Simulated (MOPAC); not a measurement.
**CH6BNOSi (SMILES NC1(O)B[SiH2]1) at 5 levels**

Wanted: a comparison of 5 runs (AM1, MNDO, PM6, PM6-D3H4, PM7) of CH6BNOSi. 

The calculation is run with MOPAC 23.2.5.

7 further runs of the same task are left out: 2 that didn't finish, 5 set aside as unsound or not needed.

### Step 1. The molecule

CH6BNOSi has 11 atoms, charge 0, and is taken as a singlet. SMILES: `NC1(O)B[SiH2]1`. Geometry: a rough force-field guess. This is one conformer, not always the lowest.

Bond lengths: N1–C2 1.479 Å, C2–O3 1.381 Å, C2–B4 1.505 Å, C2–Si5 1.786 Å, B4–Si5 2.031 Å, N1–H6 1.055 Å, N1–H7 1.080 Å, O3–H8 1.002 Å, B4–H9 1.220 Å, Si5–H10 1.430 Å, Si5–H11 1.502 Å. Some angles: N1–C2–O3 113.1°, N1–C2–B4 117.7°, N1–C2–Si5 119.5°, O3–C2–B4 112.8°, O3–C2–Si5 113.2°, B4–C2–Si5 75.7°, C2–B4–Si5 58.4°, C2–Si5–B4 45.9°, C2–N1–H6 106.9°, C2–N1–H7 107.4°.

### Step 2. Energy and forces at AM1 (run 1)

Contents of calc.mop:

```
AM1 DISP GRADIENTS BONDS 1SCF AUX(PRECISION=6) THREADS=1
gradient of CH6BNOSi

N 0.610500 1 -0.036900 1 1.464200 1
C 0.356700 1 -0.216700 1 0.017900 1
O 1.457500 1 -0.688700 1 -0.669900 1
B -0.921500 1 -0.900600 1 -0.388000 1
Si -0.549600 1 1.035100 1 -0.877700 1
H 1.301300 1 0.755300 1 1.558700 1
H -0.281100 1 0.390700 1 1.897800 1
H 1.769800 1 -1.531000 1 -0.225500 1
H -1.710000 1 -1.831300 1 -0.359300 1
H -0.447300 1 1.094500 1 -2.302500 1
H -1.520800 1 1.872700 1 -0.095100 1
```

Launch:

```bash
$ mopac calc.mop
```

calc.out:

```text
MOPAC v23.2.5
AM1 CALCULATION RESULTS
[...]
           Empirical Formula: C H6 N O B Si  =    11 atoms
      MOLECULAR POINT GROUP   :   C1
[...]
     SCF FIELD WAS ACHIEVED
[...]
                              SUM =         38.48316 KCAL/MOL = FINAL HEAT OF FORMATION
          TOTAL ENERGY            =       -887.78608 EV
          ELECTRONIC ENERGY       =      -2884.03568 EV
          CORE-CORE REPULSION     =       1996.24960 EV
          COSMO AREA              =        129.07 SQUARE ANGSTROMS
          COSMO VOLUME            =        122.72 CUBIC ANGSTROMS
          GRADIENT NORM           =        168.09041          =       50.68116 PER ATOM
          IONIZATION POTENTIAL    =          8.727987 EV
          HOMO LUMO ENERGIES (EV) =         -8.728 -0.027
          NO. OF FILLED LEVELS    =         14
          MOLECULAR WEIGHT        =         86.9600         POINT GROUP:  C1
[...]
                             CARTESIAN COORDINATES
   1    N        0.610500000    -0.036900000     1.464200000
   2    C        0.356700000    -0.216700000     0.017900000
   3    O        1.457500000    -0.688700000    -0.669900000
   4    B       -0.921500000    -0.900600000    -0.388000000
   5   Si       -0.549600000     1.035100000    -0.877700000
   6    H        1.301300000     0.755300000     1.558700000
   7    H       -0.281100000     0.390700000     1.897800000
   8    H        1.769800000    -1.531000000    -0.225500000
   9    H       -1.710000000    -1.831300000    -0.359300000
  10    H       -0.447300000     1.094500000    -2.302500000
  11    H       -1.520800000     1.872700000    -0.095100000
           Empirical Formula: C H6 N O B Si  =    11 atoms
[...]
              NET ATOMIC CHARGES AND DIPOLE CONTRIBUTIONS
  ATOM NO.   TYPE          CHARGE      No. of ELECS.   s-Pop       p-Pop
    1          N          -0.281943        5.2819     1.66846     3.61349
    2          C          -0.256344        4.2563     1.26342     2.99293
    3          O          -0.273147        6.2731     1.87344     4.39971
    4          B           0.280242        2.7198     1.32205     1.39770
    5         Si           0.198244        3.8018     0.85096     2.95080
    6          H           0.139760        0.8602     0.86024
    7          H           0.131332        0.8687     0.86867
    8          H           0.207356        0.7926     0.79264
    9          H           0.042065        0.9579     0.95793
   10          H          -0.090768        1.0908     1.09077
   11          H          -0.096797        1.0968     1.09680
 DIPOLE           X         Y         Z       TOTAL
 POINT-CHG.    -1.926    -1.496     0.510     2.492
 HYBRID         0.432     0.500     0.278     0.717
 SUM           -1.494    -0.996     0.788     1.961
[...]
 * JOB ENDED NORMALLY *
[...]
```

Wall time 0.04 s (1 thread of Arm Neoverse V1, shared host).

### Step 3. Energy and forces at MNDO (run 2)

Contents of ch6bnosi.mop:

```
MNDO 1SCF BONDS DISP GRADIENTS AUX(PRECISION=6) THREADS=1
CH6BNOSi

N 0.610500 1 -0.036900 1 1.464200 1
C 0.356700 1 -0.216700 1 0.017900 1
O 1.457500 1 -0.688700 1 -0.669900 1
B -0.921500 1 -0.900600 1 -0.388000 1
Si -0.549600 1 1.035100 1 -0.877700 1
H 1.301300 1 0.755300 1 1.558700 1
H -0.281100 1 0.390700 1 1.897800 1
H 1.769800 1 -1.531000 1 -0.225500 1
H -1.710000 1 -1.831300 1 -0.359300 1
H -0.447300 1 1.094500 1 -2.302500 1
H -1.520800 1 1.872700 1 -0.095100 1
```

Launch:

```bash
$ mopac ch6bnosi.mop
```

ch6bnosi.out (excerpt; [...] marks lines left out):

```text
MOPAC v23.2.5
MNDO CALCULATION RESULTS
[...]
           Empirical Formula: C H6 N O B Si  =    11 atoms
      MOLECULAR POINT GROUP   :   C1
[...]
     SCF FIELD WAS ACHIEVED
[...]
                              SUM =         42.02039 KCAL/MOL = FINAL HEAT OF FORMATION
          TOTAL ENERGY            =       -896.74041 EV
          ELECTRONIC ENERGY       =      -2897.41389 EV
          CORE-CORE REPULSION     =       2000.67349 EV
          COSMO AREA              =        129.07 SQUARE ANGSTROMS
          COSMO VOLUME            =        122.72 CUBIC ANGSTROMS
          GRADIENT NORM           =        218.76750          =       65.96088 PER ATOM
          IONIZATION POTENTIAL    =          8.213014 EV
          HOMO LUMO ENERGIES (EV) =         -8.213  0.308
          NO. OF FILLED LEVELS    =         14
          MOLECULAR WEIGHT        =         86.9600         POINT GROUP:  C1
[...]
                             CARTESIAN COORDINATES
   1    N        0.610500000    -0.036900000     1.464200000
   2    C        0.356700000    -0.216700000     0.017900000
[...]
              NET ATOMIC CHARGES AND DIPOLE CONTRIBUTIONS
  ATOM NO.   TYPE          CHARGE      No. of ELECS.   s-Pop       p-Pop
    1          N          -0.226934        5.2269     1.68372     3.54321
    2          C          -0.210980        4.2110     1.25579     2.95519
    3          O          -0.281951        6.2820     1.83460     4.44735
    4          B          -0.122107        3.1221     1.40187     1.72024
    5         Si           0.931033        3.0690     1.05425     2.01472
    6          H           0.075404        0.9246     0.92460
    7          H           0.083654        0.9163     0.91635
    8          H           0.183648        0.8164     0.81635
    9          H           0.011438        0.9886     0.98856
   10          H          -0.214769        1.2148     1.21477
   11          H          -0.228435        1.2284     1.22844
 DIPOLE           X         Y         Z       TOTAL
 POINT-CHG.    -0.962     2.145    -0.816     2.489
 HYBRID         0.359    -0.348     0.718     0.874
 SUM           -0.603     1.798    -0.099     1.899
[...]
 * JOB ENDED NORMALLY *
[...]
```

Run time: 0.04 s. Hardware: 1 thread of Arm Neoverse V1, shared host.

Run 3 isn't shown in full; the table further down has it.

### Step 4. Energy and forces at PM6-D3H4 (run 4)

Contents of input.mop:

```
PM6-D3H4 1SCF BONDS GRADIENTS DISP THREADS=1 AUX(PRECISION=6)
CH6BNOSi charge 0

N      0.610500 1    -0.036900 1     1.464200 1
C      0.356700 1    -0.216700 1     0.017900 1
O      1.457500 1    -0.688700 1    -0.669900 1
B     -0.921500 1    -0.900600 1    -0.388000 1
Si    -0.549600 1     1.035100 1    -0.877700 1
H      1.301300 1     0.755300 1     1.558700 1
H     -0.281100 1     0.390700 1     1.897800 1
H      1.769800 1    -1.531000 1    -0.225500 1
H     -1.710000 1    -1.831300 1    -0.359300 1
H     -0.447300 1     1.094500 1    -2.302500 1
H     -1.520800 1     1.872700 1    -0.095100 1
```

Launch:

```bash
$ mopac input.mop
```

input.out (excerpt; [...] marks lines left out):

```text
MOPAC v23.2.5
PM6-D3H4 CALCULATION RESULTS
[...]
           Empirical Formula: C H6 N O B Si  =    11 atoms
      MOLECULAR POINT GROUP   :   C1
[...]
     SCF FIELD WAS ACHIEVED
[...]
                              SUM =         84.90620 KCAL/MOL = FINAL HEAT OF FORMATION
          TOTAL ENERGY            =       -798.17594 EV
          ELECTRONIC ENERGY       =      -2698.25481 EV
          CORE-CORE REPULSION     =       1900.07887 EV
          COSMO AREA              =        129.07 SQUARE ANGSTROMS
          COSMO VOLUME            =        122.72 CUBIC ANGSTROMS
          GRADIENT NORM           =        208.62830          =       62.90380 PER ATOM
          IONIZATION POTENTIAL    =          7.533920 EV
          HOMO LUMO ENERGIES (EV) =         -7.534 -0.918
          NO. OF FILLED LEVELS    =         14
          MOLECULAR WEIGHT        =         86.9600         POINT GROUP:  C1
[...]
                             CARTESIAN COORDINATES
   1    N        0.610500000    -0.036900000     1.464200000
   2    C        0.356700000    -0.216700000     0.017900000
[...]
              NET ATOMIC CHARGES AND DIPOLE CONTRIBUTIONS
  ATOM NO.   TYPE          CHARGE      No. of ELECS.   s-Pop       p-Pop       d-Pop
    1          N          -0.519354        5.5194     1.65560     3.86375
    2          C           0.051448        3.9486     1.11250     2.83605
    3          O          -0.489235        6.4892     1.81734     4.67189
    4          B          -0.019896        3.0199     1.20398     1.81591
    5         Si           0.073392        3.9266     1.24154     2.15363     0.53144
    6          H           0.211449        0.7886     0.78855
    7          H           0.222148        0.7779     0.77785
    8          H           0.322915        0.6771     0.67708
    9          H           0.103781        0.8962     0.89622
   10          H           0.022691        0.9773     0.97731
   11          H           0.020660        0.9793     0.97934
 DIPOLE           X         Y         Z       TOTAL
 POINT-CHG.    -2.251     0.309     0.473     2.321
 HYBRID         1.816     1.742     0.029     2.516
 SUM           -0.435     2.051     0.502     2.156
[...]
 * JOB ENDED NORMALLY *
[...]
```

It took 0.04 s on 1 thread of Arm Neoverse V1, shared host.

### Step 5. Energy and forces at PM7 (run 5)

Contents of job.mop:

```
PM7 1SCF DISP GRADIENTS BONDS AUX(PRECISION=9) THREADS=1
CH6BNOSi, PM7

N 0.610500 1 -0.036900 1 1.464200 1
C 0.356700 1 -0.216700 1 0.017900 1
O 1.457500 1 -0.688700 1 -0.669900 1
B -0.921500 1 -0.900600 1 -0.388000 1
Si -0.549600 1 1.035100 1 -0.877700 1
H 1.301300 1 0.755300 1 1.558700 1
H -0.281100 1 0.390700 1 1.897800 1
H 1.769800 1 -1.531000 1 -0.225500 1
H -1.710000 1 -1.831300 1 -0.359300 1
H -0.447300 1 1.094500 1 -2.302500 1
H -1.520800 1 1.872700 1 -0.095100 1
```

Launch:

```bash
$ mopac job.mop
```

job.out (excerpt; [...] marks lines left out):

```text
MOPAC v23.2.5
PM7 CALCULATION RESULTS
[...]
           Empirical Formula: C H6 N O B Si  =    11 atoms
      MOLECULAR POINT GROUP   :   C1
[...]
     SCF FIELD WAS ACHIEVED
[...]
                              SUM =         22.35356 KCAL/MOL = FINAL HEAT OF FORMATION
          TOTAL ENERGY            =       -840.59576 EV
          ELECTRONIC ENERGY       =      -2789.79200 EV
          CORE-CORE REPULSION     =       1949.19624 EV
          COSMO AREA              =        129.07 SQUARE ANGSTROMS
          COSMO VOLUME            =        122.72 CUBIC ANGSTROMS
          GRADIENT NORM           =        153.05654          =       46.14828 PER ATOM
          IONIZATION POTENTIAL    =          9.308738 EV
          HOMO LUMO ENERGIES (EV) =         -9.309 -1.394
          NO. OF FILLED LEVELS    =         14
          MOLECULAR WEIGHT        =         86.9600         POINT GROUP:  C1
[...]
                             CARTESIAN COORDINATES
   1    N        0.610500000    -0.036900000     1.464200000
   2    C        0.356700000    -0.216700000     0.017900000
[...]
              NET ATOMIC CHARGES AND DIPOLE CONTRIBUTIONS
  ATOM NO.   TYPE          CHARGE      No. of ELECS.   s-Pop       p-Pop       d-Pop
    1          N          -0.585132        5.5851     1.70218     3.88295
    2          C           0.127158        3.8728     1.06985     2.80299
    3          O          -0.466599        6.4666     1.85083     4.61577
    4          B           0.071100        2.9289     0.73849     2.19041
    5         Si          -0.112369        4.1124     0.83482     3.14615     0.13140
    6          H           0.252072        0.7479     0.74793
    7          H           0.255017        0.7450     0.74498
    8          H           0.332524        0.6675     0.66748
    9          H           0.055453        0.9445     0.94455
   10          H           0.042940        0.9571     0.95706
   11          H           0.027836        0.9722     0.97216
 DIPOLE           X         Y         Z       TOTAL
 POINT-CHG.    -1.476    -0.415     1.007     1.834
 HYBRID         0.987     1.116    -0.145     1.497
 SUM           -0.488     0.700     0.862     1.213
[...]
 * JOB ENDED NORMALLY *
[...]
```

It took 0.04 s on 1 thread of Arm Neoverse V1, shared host.

### Step 6. The series

| run | level | heat of formation (kcal/mol) | dipole moment (D) | HOMO energy (eV) | LUMO energy (eV) | wall time |
| --- | --- | --- | --- | --- | --- | --- |
| 1 | AM1 | 38.48 | 1.96 | -8.73 | -0.03 | 0.04 s |
| 2 | MNDO | 42.02 | 1.90 | -8.21 | 0.31 | 0.04 s |
| 3 | PM6 | 82.68 | 2.16 | -7.53 | -0.92 | 0.04 s |
| 4 | PM6-D3H4 | 84.91 | 2.16 | -7.53 | -0.92 | 0.04 s |
| 5 | PM7 | 22.35 | 1.21 | -9.31 | -1.39 | 0.04 s |

### Step 7. What came out

```
                                        quantity          value
                             run 5: total energy   -30.89132 Eh
                            run 5: dipole moment         1.21 D
                              run 5: HOMO energy       -9.31 eV
                              run 5: LUMO energy       -1.39 eV
                            run 5: HOMO–LUMO gap        7.91 eV
                        run 5: dispersion energy   -1.72 kJ/mol
run 5: heat of formation at this unrelaxed shape  22.4 kcal/mol
                 run 5: largest force on an atom     3.628 eV/Å
```

The dipole moment (its size) runs from 1.21 D (PM7) to 2.16 D (PM6). The HOMO–LUMO gap runs from 6.62 eV (PM6) to 8.70 eV (AM1). Force-field and semi-empirical energies have zeros of their own, so their totals don't compare. All runs together took 0.2 s, the longest 0.04 s.
